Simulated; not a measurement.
# GaB2Sb3: a trial structure relaxed

Aim: relax a trial structure of GaB2Sb3 and see where it ends.

Computed with an electronic-structure code (DFT PBE, scalar-relativistic, plane waves, PAW, unless a step's input says otherwise).

**1. The system as given**

It takes space group P3m1 (No. 156, trigonal). The conventional cell has a = 3.884 Å, b = 3.884 Å, c = 9.513 Å, α = 90.00°, β = 90.00°, γ = 120.00°. Ga (site symmetry 3m) is surrounded by 4 Sb at 2.38 Å. B (site symmetry 3m) is surrounded by 4 Sb at 2.38 Å. Sb (site symmetry 3m) is surrounded by 3 Ga at 2.38 Å and 1 B at 2.38 Å. Sb (site symmetry 3m) is surrounded by 3 B at 2.38 Å and 1 Ga at 2.38 Å. Around Sb (site symmetry 3m) lie 4 B at 2.38 Å.

Structure file:

```cif
data_structure
_symmetry_space_group_name_H-M 'P3m1'
_symmetry_Int_Tables_number 156
_cell_length_a 3.8838
_cell_length_b 3.8838
_cell_length_c 9.5133
_cell_angle_alpha 90.000
_cell_angle_beta 90.000
_cell_angle_gamma 120.000
_cell_volume 124.27
loop_
_atom_site_label
_atom_site_type_symbol
_atom_site_symmetry_multiplicity
_atom_site_Wyckoff_symbol
_atom_site_fract_x
_atom_site_fract_y
_atom_site_fract_z
_atom_site_occupancy
Ga1 Ga 1 a 0.00000 0.00000 0.33333 1
B1 B 1 b 0.33333 0.66667 0.00000 1
B2 B 1 c 0.66667 0.33333 0.66667 1
Sb1 Sb 1 b 0.33333 0.66667 0.25000 1
Sb2 Sb 1 a 0.00000 0.00000 0.58333 1
Sb3 Sb 1 c 0.66667 0.33333 0.91667 1
```

The start is an ordering of an alloy on its end members' structure types: elements ordered on the sites of the GaSb type, B/Ga on Ga (P3m1, No. 156).

**2. A first look at the guess**

The input, input.yaml:

```yaml
crystal:
  lattice:
    - [3.88378932, 0.0, 0.0]
    - [-1.94189466, 3.36346021, 0.0]
    - [0.0, 0.0, 9.5133021]
  atoms:
    - { symbol: Ga, position: [0.66666667, 0.33333333, 0.33333333] }
    - { symbol: B, position: [0.0, 0.0, 0.0] }
    - { symbol: B, position: [0.33333333, 0.66666667, 0.66666667] }
    - { symbol: Sb, position: [0.0, 0.0, 0.25] }
    - { symbol: Sb, position: [0.66666667, 0.33333333, 0.58333333] }
    - { symbol: Sb, position: [0.33333333, 0.66666667, 0.91666667] }
basis:
  ecutwfc: 420
kpoints:
  mp_grid: { grid: [6, 6, 2] }
hamiltonian:
  xc: pbe
scf:
  occupations: { method: gaussian, width: 0.1 }
  lower_state_search: "off"
output:
  forces: true
  stress: true
  eigenvalues: true
```

Started as:

```console
> dft run input.yaml --threads 1 --pin off --max-ram 2560MiB --backend cpu --events-out ev --progress --plain --runs-dir out
```

The log of the run (excerpt; [...] marks lines left out):

```text
[...]
SCF converged after 7 iterations
Free energy (F): -23545.202509 eV
[...]
E sigma→0 (E₀):  -23545.202508 eV
Entropy (-TS):   -0.000001 eV (-0.000 meV/atom)
Fermi energy:    10.335672 eV
[...]
--- Forces (eV/Å), atoms counted from 1 ---
  atom   1  Ga    -0.00000000    -0.00000000    -0.20093897
  atom   2  B     -0.00000000    -0.00000000    -0.12932209
  atom   3  B     -0.00000000    -0.00000000     0.24455172
  atom   4  Sb    -0.00000000     0.00000000    -3.41045073
  atom   5  Sb     0.00000000     0.00000000     3.53277492
  atom   6  Sb     0.00000000     0.00000000    -0.03658074
[...]
--- Stress (GPa, compression-positive) ---
        7.278594       0.000000       0.000000
        0.000000       7.278594       0.000000
        0.000000       0.000000       6.738894
  P = ⅓ Tr σ = 7.0987 GPa (70.987 kbar)
--- Band table (eV; the first three rows and the last of 14) ---
[...]
```

It took 2.2 s on 1 thread of AMD EPYC 9R45 (Zen 5), shared host; peak memory 0.42 GiB.

From the probe: pressure 7.1 GPa, largest force 3.53 eV/Å, gap on this mesh 0.58 eV. A guess like this is first relaxed loosely on the coarse mesh.

(Part 1 of 3 ends here.)
